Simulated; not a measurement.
# C6H3F3NO+: geometry at several levels, part 3 of 4

The task, for C6H3F3NO+: geometry at several levels. Charge +1.

Gaussian bases.

### 4 Relaxation, HF/6-31G*

input.yaml reads:

```yaml
crystal:
  periodic: [false, false, false]
  atoms:
    - { symbol: F, position_ang: [-0.89800432, -1.16326696, 2.20347813] }
    - { symbol: C, position_ang: [-0.18088862, -0.7694727, 1.1727844] }
    - { symbol: C, position_ang: [0.72387626, -1.64711846, 0.54396717] }
    - { symbol: C, position_ang: [1.51209213, -1.19845695, -0.53492635] }
    - { symbol: C, position_ang: [1.37265095, 0.10450548, -1.03231041] }
    - { symbol: C, position_ang: [0.43291166, 0.97292212, -0.41873531] }
    - { symbol: F, position_ang: [0.27836421, 2.20136935, -0.85361562] }
    - { symbol: C, position_ang: [-0.34453264, 0.55402433, 0.70257459] }
    - { symbol: F, position_ang: [-1.1748013, 1.38794727, 1.28342983] }
    - { symbol: "N", position_ang: [-1.12402066, -0.17895053, -1.82778168] }
    - { symbol: O, position_ang: [-1.3191774, -1.28009792, -1.75646569] }
    - { symbol: H, position_ang: [0.81891723, -2.66846502, 0.94307748] }
    - { symbol: H, position_ang: [2.23732794, -1.88414744, -0.99693913] }
    - { symbol: H, position_ang: [1.97435456, 0.48872743, -1.8695574] }
total_charge: 1
basis:
  gaussian: { orbitals: "6-31G*" }
hamiltonian:
  xc: hf
relax:
  f_tol: 0.004
  max_steps: 150
```

Launch:

```sh
dft run input.yaml --threads 4 --pin off --max-ram 10240MiB --backend cpu --events-out ev --progress --plain --runs-dir out
```

What it wrote:

```text
Warning: RAYON_NUM_THREADS=4 ignored (pool sized by the plan → 4); use --threads N
The last accepted step is kept in <dir> (removed where the run ends without a failure and the disk answers)
Engine: dft, x86_64-unknown-linux-gnu
Functional definition: HF
  exchange = exact_x
  correlation = 0
1792 factors; integrals over basis functions are off by at most 3.3e-4 eV
mean field evaluation 1: about -17848.2651 eV, gradient 5.2e1 eV
mean field evaluation 2: about -17848.4827 eV, gradient 5.3e1 eV
mean field evaluation 4: about -17854.4605 eV, gradient 9.1e0 eV
mean field evaluation 8: about -17854.6466 eV, gradient 7.1e-1 eV
mean field evaluation 16: about -17836.6790 eV, gradient 6.3e1 eV
mean field -17854.65007882 eV, -656.1462880802 hartree, gradient 2.1e-5 eV, S^2 0.000000; 0 other end points of the search recorded, 0 dependent functions left out
the calculation of the forces begins
reference -17854.65007882 eV, -656.1462880802 hartree; 40, 40 occupied and 131, 131 virtual orbitals, 1792 factors
relax step   1: F+E_penalty+E_count = -17854.65007882 eV  Δ(F+E_penalty+E_count) = +0.000e0 eV  max|allowed force component| = 8.959e0 eV/Å  Δτ_max = 0.0000 Å  (56 SCF iters, accepted)
these checks for a lower state are left out or cut short: starts, cluster_reference, orbital_swaps, neighbouring_geometries, increment
1792 factors; integrals over basis functions are off by at most 3.0e-4 eV
mean field -17854.79162307 eV, -656.1514897352 hartree, gradient 3.9e-5 eV, S^2 0.000000; 0 other end points of the search recorded, 0 dependent functions left out
the calculation of the forces begins
reference -17854.79162307 eV, -656.1514897352 hartree; 40, 40 occupied and 131, 131 virtual orbitals, 1792 factors
relax step   2: F+E_penalty+E_count = -17854.79162307 eV  Δ(F+E_penalty+E_count) = -1.415e-1 eV  max|allowed force component| = 7.956e0 eV/Å  Δτ_max = 0.1970 Å  (47 SCF iters, accepted)
these checks for a lower state are left out or cut short: starts, cluster_reference, orbital_swaps, neighbouring_geometries, increment
1792 factors; integrals over basis functions are off by at most 3.1e-4 eV
mean field evaluation 32: about -17852.0166 eV, gradient 2.6e1 eV
mean field -17854.67898215 eV, -656.1473502581 hartree, gradient 3.4e-5 eV, S^2 0.000000; 0 other end points of the search recorded, 0 dependent functions left out
the calculation of the forces begins
reference -17854.67898215 eV, -656.1473502581 hartree; 40, 40 occupied and 131, 131 virtual orbitals, 1792 factors
relax step   3: F+E_penalty+E_count = -17854.67898215 eV  Δ(F+E_penalty+E_count) = +1.126e-1 eV  max|allowed force component| = 1.053e1 eV/Å  Δτ_max = 0.1949 Å  (52 SCF iters, rejected (line search))
[... from here on, the SCF cycles and remarks between the steps are left out ...]
relax step   4: F+E_penalty+E_count = -17855.12594875 eV  Δ(F+E_penalty+E_count) = -3.343e-1 eV  max|allowed force component| = 7.671e-1 eV/Å  Δτ_max = 0.0973 Å  (41 SCF iters, accepted)
relax step   5: F+E_penalty+E_count = -17855.13153034 eV  Δ(F+E_penalty+E_count) = -5.582e-3 eV  max|allowed force component| = 7.921e-1 eV/Å  Δτ_max = 0.1000 Å  (41 SCF iters, accepted)
relax step   6: F+E_penalty+E_count = -17855.18388705 eV  Δ(F+E_penalty+E_count) = -5.236e-2 eV  max|allowed force component| = 2.800e-1 eV/Å  Δτ_max = 0.1104 Å  (41 SCF iters, accepted)
relax step   7: F+E_penalty+E_count = -17855.19294525 eV  Δ(F+E_penalty+E_count) = -9.058e-3 eV  max|allowed force component| = 3.771e-1 eV/Å  Δτ_max = 0.0474 Å  (42 SCF iters, accepted)
relax step   8: F+E_penalty+E_count = -17855.19552308 eV  Δ(F+E_penalty+E_count) = -2.578e-3 eV  max|allowed force component| = 6.214e-1 eV/Å  Δτ_max = 0.0659 Å  (41 SCF iters, accepted)
relax step   9: F+E_penalty+E_count = -17855.19550970 eV  Δ(F+E_penalty+E_count) = +1.338e-5 eV  max|allowed force component| = 1.210e0 eV/Å  Δτ_max = 0.0622 Å  (41 SCF iters, rejected (line search))
relax step  10: F+E_penalty+E_count = -17855.19830970 eV  Δ(F+E_penalty+E_count) = -2.787e-3 eV  max|allowed force component| = 4.965e-1 eV/Å  Δτ_max = 0.0299 Å  (41 SCF iters, accepted)
relax step  11: F+E_penalty+E_count = -17855.20075238 eV  Δ(F+E_penalty+E_count) = -2.443e-3 eV  max|allowed force component| = 3.160e-1 eV/Å  Δτ_max = 0.0538 Å  (39 SCF iters, accepted)
relax step  12: F+E_penalty+E_count = -17855.20121808 eV  Δ(F+E_penalty+E_count) = -4.657e-4 eV  max|allowed force component| = 2.816e-1 eV/Å  Δτ_max = 0.0253 Å  (42 SCF iters, accepted)
relax step  13: F+E_penalty+E_count = -17855.20143696 eV  Δ(F+E_penalty+E_count) = -2.189e-4 eV  max|allowed force component| = 2.839e-1 eV/Å  Δτ_max = 0.0144 Å  (41 SCF iters, accepted)
relax step  14: F+E_penalty+E_count = -17855.20173033 eV  Δ(F+E_penalty+E_count) = -2.934e-4 eV  max|allowed force component| = 2.173e-1 eV/Å  Δτ_max = 0.0103 Å  (43 SCF iters, accepted)
relax step  15: F+E_penalty+E_count = -17855.20224723 eV  Δ(F+E_penalty+E_count) = -5.169e-4 eV  max|allowed force component| = 1.465e-1 eV/Å  Δτ_max = 0.0393 Å  (40 SCF iters, accepted)
relax step  16: F+E_penalty+E_count = -17855.20049387 eV  Δ(F+E_penalty+E_count) = +1.753e-3 eV  max|allowed force component| = 9.619e-1 eV/Å  Δτ_max = 0.0845 Å  (40 SCF iters, rejected (line search))
relax step  17: F+E_penalty+E_count = -17855.20246785 eV  Δ(F+E_penalty+E_count) = -2.206e-4 eV  max|allowed force component| = 1.003e-1 eV/Å  Δτ_max = 0.0191 Å  (41 SCF iters, accepted)
relax step  18: F+E_penalty+E_count = -17855.20246144 eV  Δ(F+E_penalty+E_count) = +6.412e-6 eV  max|allowed force component| = 4.980e-1 eV/Å  Δτ_max = 0.0543 Å  (39 SCF iters, rejected (line search))
relax step  19: F+E_penalty+E_count = -17855.20287426 eV  Δ(F+E_penalty+E_count) = -4.064e-4 eV  max|allowed force component| = 8.479e-2 eV/Å  Δτ_max = 0.0271 Å  (42 SCF iters, accepted)
relax step  20: F+E_penalty+E_count = -17855.20250581 eV  Δ(F+E_penalty+E_count) = +3.684e-4 eV  max|allowed force component| = 5.675e-1 eV/Å  Δτ_max = 0.0490 Å  (40 SCF iters, rejected (line search))
relax step  21: F+E_penalty+E_count = -17855.20315811 eV  Δ(F+E_penalty+E_count) = -2.838e-4 eV  max|allowed force component| = 1.504e-1 eV/Å  Δτ_max = 0.0245 Å  (41 SCF iters, accepted)
relax step  22: F+E_penalty+E_count = -17855.20338095 eV  Δ(F+E_penalty+E_count) = -2.228e-4 eV  max|allowed force component| = 2.558e-1 eV/Å  Δτ_max = 0.0248 Å  (39 SCF iters, accepted)
relax step  23: F+E_penalty+E_count = -17855.20321596 eV  Δ(F+E_penalty+E_count) = +1.650e-4 eV  max|allowed force component| = 3.484e-1 eV/Å  Δτ_max = 0.0365 Å  (40 SCF iters, rejected (line search))
relax step  24: F+E_penalty+E_count = -17855.20375244 eV  Δ(F+E_penalty+E_count) = -3.715e-4 eV  max|allowed force component| = 1.339e-1 eV/Å  Δτ_max = 0.0178 Å  (41 SCF iters, accepted)
relax step  25: F+E_penalty+E_count = -17855.20404281 eV  Δ(F+E_penalty+E_count) = -2.904e-4 eV  max|allowed force component| = 9.658e-2 eV/Å  Δτ_max = 0.0188 Å  (40 SCF iters, accepted)
relax step  26: F+E_penalty+E_count = -17855.20449079 eV  Δ(F+E_penalty+E_count) = -4.480e-4 eV  max|allowed force component| = 1.410e-1 eV/Å  Δτ_max = 0.0279 Å  (40 SCF iters, accepted)
relax step  27: F+E_penalty+E_count = -17855.20480507 eV  Δ(F+E_penalty+E_count) = -3.143e-4 eV  max|allowed force component| = 4.010e-1 eV/Å  Δτ_max = 0.0421 Å  (39 SCF iters, accepted)
relax step  28: F+E_penalty+E_count = -17855.20536396 eV  Δ(F+E_penalty+E_count) = -5.589e-4 eV  max|allowed force component| = 3.963e-1 eV/Å  Δτ_max = 0.0352 Å  (40 SCF iters, accepted)
relax step  29: F+E_penalty+E_count = -17855.20634822 eV  Δ(F+E_penalty+E_count) = -9.843e-4 eV  max|allowed force component| = 1.564e-1 eV/Å  Δτ_max = 0.0217 Å  (41 SCF iters, accepted)
relax step  30: F+E_penalty+E_count = -17855.20747641 eV  Δ(F+E_penalty+E_count) = -1.128e-3 eV  max|allowed force component| = 4.182e-1 eV/Å  Δτ_max = 0.0983 Å  (40 SCF iters, accepted)
relax step  31: F+E_penalty+E_count = -17855.15897681 eV  Δ(F+E_penalty+E_count) = +4.850e-2 eV  max|allowed force component| = 3.015e0 eV/Å  Δτ_max = 0.1517 Å  (47 SCF iters, rejected (line search))
relax step  32: F+E_penalty+E_count = -17855.20839703 eV  Δ(F+E_penalty+E_count) = -9.206e-4 eV  max|allowed force component| = 2.691e-1 eV/Å  Δτ_max = 0.0127 Å  (41 SCF iters, accepted)
relax step  33: F+E_penalty+E_count = -17855.19487720 eV  Δ(F+E_penalty+E_count) = +1.352e-2 eV  max|allowed force component| = 1.853e0 eV/Å  Δτ_max = 0.0941 Å  (41 SCF iters, rejected (line search))
relax step  34: F+E_penalty+E_count = -17855.20993815 eV  Δ(F+E_penalty+E_count) = -1.541e-3 eV  max|allowed force component| = 1.525e-1 eV/Å  Δτ_max = 0.0410 Å  (41 SCF iters, accepted)
relax step  35: F+E_penalty+E_count = -17855.20838914 eV  Δ(F+E_penalty+E_count) = +1.549e-3 eV  max|allowed force component| = 6.946e-1 eV/Å  Δτ_max = 0.0485 Å  (41 SCF iters, rejected (line search))
relax step  36: F+E_penalty+E_count = -17855.21126353 eV  Δ(F+E_penalty+E_count) = -1.325e-3 eV  max|allowed force component| = 2.264e-1 eV/Å  Δτ_max = 0.0237 Å  (41 SCF iters, accepted)
relax step  37: F+E_penalty+E_count = -17855.21225000 eV  Δ(F+E_penalty+E_count) = -9.865e-4 eV  max|allowed force component| = 2.397e-1 eV/Å  Δτ_max = 0.0241 Å  (39 SCF iters, accepted)
relax step  38: F+E_penalty+E_count = -17855.21353045 eV  Δ(F+E_penalty+E_count) = -1.280e-3 eV  max|allowed force component| = 2.762e-1 eV/Å  Δτ_max = 0.0366 Å  (40 SCF iters, accepted)
relax step  39: F+E_penalty+E_count = -17855.21393615 eV  Δ(F+E_penalty+E_count) = -4.057e-4 eV  max|allowed force component| = 5.314e-1 eV/Å  Δτ_max = 0.0551 Å  (41 SCF iters, accepted)
relax step  40: F+E_penalty+E_count = -17855.21198109 eV  Δ(F+E_penalty+E_count) = +1.955e-3 eV  max|allowed force component| = 8.877e-1 eV/Å  Δτ_max = 0.0677 Å  (39 SCF iters, rejected (line search))
relax step  41: F+E_penalty+E_count = -17855.21619431 eV  Δ(F+E_penalty+E_count) = -2.258e-3 eV  max|allowed force component| = 2.429e-1 eV/Å  Δτ_max = 0.0339 Å  (40 SCF iters, accepted)
relax step  42: F+E_penalty+E_count = -17855.21779454 eV  Δ(F+E_penalty+E_count) = -1.600e-3 eV  max|allowed force component| = 2.765e-1 eV/Å  Δτ_max = 0.0413 Å  (40 SCF iters, accepted)
relax step  43: F+E_penalty+E_count = -17855.21897897 eV  Δ(F+E_penalty+E_count) = -1.184e-3 eV  max|allowed force component| = 3.585e-1 eV/Å  Δτ_max = 0.0440 Å  (40 SCF iters, accepted)
relax step  44: F+E_penalty+E_count = -17855.22046511 eV  Δ(F+E_penalty+E_count) = -1.486e-3 eV  max|allowed force component| = 2.054e-1 eV/Å  Δτ_max = 0.0315 Å  (40 SCF iters, accepted)
relax step  45: F+E_penalty+E_count = -17855.22153127 eV  Δ(F+E_penalty+E_count) = -1.066e-3 eV  max|allowed force component| = 1.488e-1 eV/Å  Δτ_max = 0.0362 Å  (40 SCF iters, accepted)
relax step  46: F+E_penalty+E_count = -17855.22196136 eV  Δ(F+E_penalty+E_count) = -4.301e-4 eV  max|allowed force component| = 3.771e-2 eV/Å  Δτ_max = 0.0198 Å  (40 SCF iters, accepted)
relax step  47: F+E_penalty+E_count = -17855.21833191 eV  Δ(F+E_penalty+E_count) = +3.629e-3 eV  max|allowed force component| = 8.082e-1 eV/Å  Δτ_max = 0.0665 Å  (40 SCF iters, rejected (line search))
relax step  48: F+E_penalty+E_count = -17855.22252951 eV  Δ(F+E_penalty+E_count) = -5.681e-4 eV  max|allowed force component| = 2.161e-1 eV/Å  Δτ_max = 0.0327 Å  (40 SCF iters, accepted)
relax step  49: F+E_penalty+E_count = -17855.22172469 eV  Δ(F+E_penalty+E_count) = +8.048e-4 eV  max|allowed force component| = 4.794e-1 eV/Å  Δτ_max = 0.0583 Å  (41 SCF iters, rejected (line search))
relax step  50: F+E_penalty+E_count = -17855.22287476 eV  Δ(F+E_penalty+E_count) = -3.453e-4 eV  max|allowed force component| = 5.493e-2 eV/Å  Δτ_max = 0.0291 Å  (39 SCF iters, accepted)
relax step  51: F+E_penalty+E_count = -17855.22317462 eV  Δ(F+E_penalty+E_count) = -2.999e-4 eV  max|allowed force component| = 4.449e-2 eV/Å  Δτ_max = 0.0150 Å  (41 SCF iters, accepted)
relax step  52: F+E_penalty+E_count = -17855.22329565 eV  Δ(F+E_penalty+E_count) = -1.210e-4 eV  max|allowed force component| = 1.209e-1 eV/Å  Δτ_max = 0.0258 Å  (40 SCF iters, accepted)
relax step  53: F+E_penalty+E_count = -17855.22331436 eV  Δ(F+E_penalty+E_count) = -1.870e-5 eV  max|allowed force component| = 5.763e-2 eV/Å  Δτ_max = 0.0117 Å  (41 SCF iters, accepted)
relax step  54: F+E_penalty+E_count = -17855.22339525 eV  Δ(F+E_penalty+E_count) = -8.089e-5 eV  max|allowed force component| = 1.269e-2 eV/Å  Δτ_max = 0.0076 Å  (42 SCF iters, accepted)
relax step  55: F+E_penalty+E_count = -17855.22341797 eV  Δ(F+E_penalty+E_count) = -2.272e-5 eV  max|allowed force component| = 3.075e-2 eV/Å  Δτ_max = 0.0064 Å  (42 SCF iters, accepted)
relax step  56: F+E_penalty+E_count = -17855.22342918 eV  Δ(F+E_penalty+E_count) = -1.121e-5 eV  max|allowed force component| = 1.879e-2 eV/Å  Δτ_max = 0.0031 Å  (42 SCF iters, accepted)
relax step  57: F+E_penalty+E_count = -17855.22344025 eV  Δ(F+E_penalty+E_count) = -1.107e-5 eV  max|allowed force component| = 5.944e-3 eV/Å  Δτ_max = 0.0066 Å  (42 SCF iters, accepted)
relax step  58: F+E_penalty+E_count = -17855.22344277 eV  Δ(F+E_penalty+E_count) = -2.519e-6 eV  max|allowed force component| = 5.084e-3 eV/Å  Δτ_max = 0.0042 Å  (42 SCF iters, accepted)
these checks for a lower state are left out or cut short: starts, cluster_reference, orbital_swaps, neighbouring_geometries, increment
1792 factors; integrals over basis functions are off by at most 3.0e-4 eV
mean field -17855.22344376 eV, -656.1673588530 hartree, gradient 3.9e-5 eV, S^2 0.000000; 0 other end points of the search recorded, 0 dependent functions left out
the calculation of the forces begins
reference -17855.22344376 eV, -656.1673588530 hartree; 40, 40 occupied and 131, 131 virtual orbitals, 1792 factors
relax step  59: F+E_penalty+E_count = -17855.22344376 eV  Δ(F+E_penalty+E_count) = -9.871e-7 eV  max|allowed force component| = 1.888e-3 eV/Å  Δτ_max = 0.0013 Å  (43 SCF iters, accepted)
1792 factors; integrals over basis functions are off by at most 3.0e-4 eV
mean field evaluation 448: about -17855.2230 eV, gradient 2.4e-1 eV
mean field -17855.22344376 eV, -656.1673588530 hartree, gradient 3.9e-5 eV, S^2 0.000000; 1 other end points of the search recorded, 0 dependent functions left out
the calculation of the forces begins
reference -17855.22344376 eV, -656.1673588530 hartree; 40, 40 occupied and 131, 131 virtual orbitals, 1792 factors
Total energy: -17855.22344376 eV, -656.1673588530 hartree
Atom 0 at    -0.867139    -1.139477     2.180915 Å, force     0.000023     0.001771    -0.000721 eV/Å
Atom 1 at    -0.151560    -0.740165     1.167544 Å, force    -0.000300    -0.001154     0.001015 eV/Å
Atom 2 at     0.701219    -1.622900     0.522666 Å, force    -0.000288    -0.000889     0.000378 eV/Å
Atom 3 at     1.431897    -1.171871    -0.559521 Å, force    -0.000658     0.001888     0.000254 eV/Å
Atom 4 at     1.292763     0.145822    -1.012898 Å, force    -0.000448    -0.000114     0.000166 eV/Å
Atom 5 at     0.464555     1.019960    -0.315328 Å, force     0.000919     0.001147    -0.001771 eV/Å
Atom 6 at     0.343037     2.261911    -0.710896 Å, force    -0.000632    -0.000368     0.001215 eV/Å
Atom 7 at    -0.275498     0.583612     0.759666 Å, force     0.001459    -0.001496    -0.000847 eV/Å
Atom 8 at    -1.085681     1.392568     1.390021 Å, force    -0.000935     0.000062     0.000601 eV/Å
Atom 9 at    -0.791080    -0.804171    -2.278901 Å, force     0.001034     0.000502    -0.000440 eV/Å
Atom 10 at    -1.548363    -1.078717    -1.600715 Å, force    -0.001135    -0.000487     0.000702 eV/Å
Atom 11 at     0.790211    -2.625532     0.895585 Å, force     0.000444    -0.000501    -0.000237 eV/Å
Atom 12 at     2.119301    -1.830990    -1.056288 Å, force    -0.000314     0.000304     0.000202 eV/Å
Atom 13 at     1.885408     0.529471    -1.822871 Å, force     0.000831    -0.000665    -0.000517 eV/Å
Dipole moment:    -0.148072    -1.054600    -1.623233 e Å
```

Wall time 4.4 min (4 threads of Intel Xeon at 2.70GHz, shared host); peak memory 0.6 GiB.

Step by step:

```csv
step,E - E(step 1) (eV),largest force component (eV/Å)
1,0.0000,8.9594
2,-0.1415,7.9564
3,-0.0289,10.5333
4,-0.4759,0.7671
5,-0.4815,0.7921
6,-0.5338,0.2800
7,-0.5429,0.3771
8,-0.5454,0.6214
9,-0.5454,1.2104
10,-0.5482,0.4965
11,-0.5507,0.3160
12,-0.5511,0.2816
13,-0.5514,0.2839
14,-0.5517,0.2173
15,-0.5522,0.1465
16,-0.5504,0.9619
17,-0.5524,0.1003
18,-0.5524,0.4980
19,-0.5528,0.0848
20,-0.5524,0.5675
21,-0.5531,0.1504
22,-0.5533,0.2558
23,-0.5531,0.3484
24,-0.5537,0.1339
25,-0.5540,0.0966
26,-0.5544,0.1410
27,-0.5547,0.4010
28,-0.5553,0.3963
29,-0.5563,0.1564
30,-0.5574,0.4182
31,-0.5089,3.0150
32,-0.5583,0.2691
33,-0.5448,1.8527
34,-0.5599,0.1525
35,-0.5583,0.6946
36,-0.5612,0.2264
37,-0.5622,0.2397
38,-0.5635,0.2762
39,-0.5639,0.5314
40,-0.5619,0.8877
41,-0.5661,0.2429
42,-0.5677,0.2765
43,-0.5689,0.3585
44,-0.5704,0.2054
45,-0.5715,0.1488
46,-0.5719,0.0377
47,-0.5683,0.8082
48,-0.5725,0.2161
49,-0.5716,0.4794
50,-0.5728,0.0549
51,-0.5731,0.0445
52,-0.5732,0.1209
53,-0.5732,0.0576
54,-0.5733,0.0127
55,-0.5733,0.0307
56,-0.5734,0.0188
57,-0.5734,0.0059
58,-0.5734,0.0051
59,-0.5734,0.0019
```

Step 1 is the start. Steps 3, 9, 16, 18, 20, 23, 31, 33 and more were tried and not accepted.

Before: Bond lengths: F1–C2 1.316 Å, C2–C3 1.409 Å, C3–C4 1.409 Å, C4–C5 1.402 Å, C5–C6 1.419 Å, C6–F7 1.312 Å, C2–C8 1.414 Å, C6–C8 1.427 Å, C8–F9 1.312 Å, N10–O11 1.121 Å, C3–H12 1.101 Å, C4–H13 1.100 Å, C5–H14 1.100 Å. Angles (14 of 18 angles, heavy atoms first): F1–C2–C3 120.9°, F1–C2–C8 118.5°, C3–C2–C8 120.6°, C2–C3–C4 120.2°, C3–C4–C5 120.8°, C4–C5–C6 118.8°, C5–C6–F7 120.5°, C5–C6–C8 121.4°, F7–C6–C8 118.1°, C2–C8–C6 118.2°, C2–C8–F9 121.4°, C6–C8–F9 120.4°, C2–C3–H12 118.1°, C4–C3–H12 121.6°.

After: Bond lengths: F1–C2 1.303 Å, C2–C3 1.386 Å, C3–C4 1.381 Å, C4–C5 1.400 Å, C5–C6 1.392 Å, C6–F7 1.309 Å, C2–C8 1.391 Å, C6–C8 1.376 Å, C8–F9 1.307 Å, N10–O11 1.053 Å, C3–H12 1.073 Å, C4–H13 1.074 Å, C5–H14 1.074 Å. Angles (14 of 18 angles, heavy atoms first): F1–C2–C3 120.3°, F1–C2–C8 118.1°, C3–C2–C8 121.6°, C2–C3–C4 118.8°, C3–C4–C5 120.5°, C4–C5–C6 119.2°, C5–C6–F7 120.0°, C5–C6–C8 120.8°, F7–C6–C8 119.1°, C2–C8–C6 118.9°, C2–C8–F9 120.2°, C6–C8–F9 120.9°, C2–C3–H12 119.0°, C4–C3–H12 122.2°.

[end of part 3 of 4]
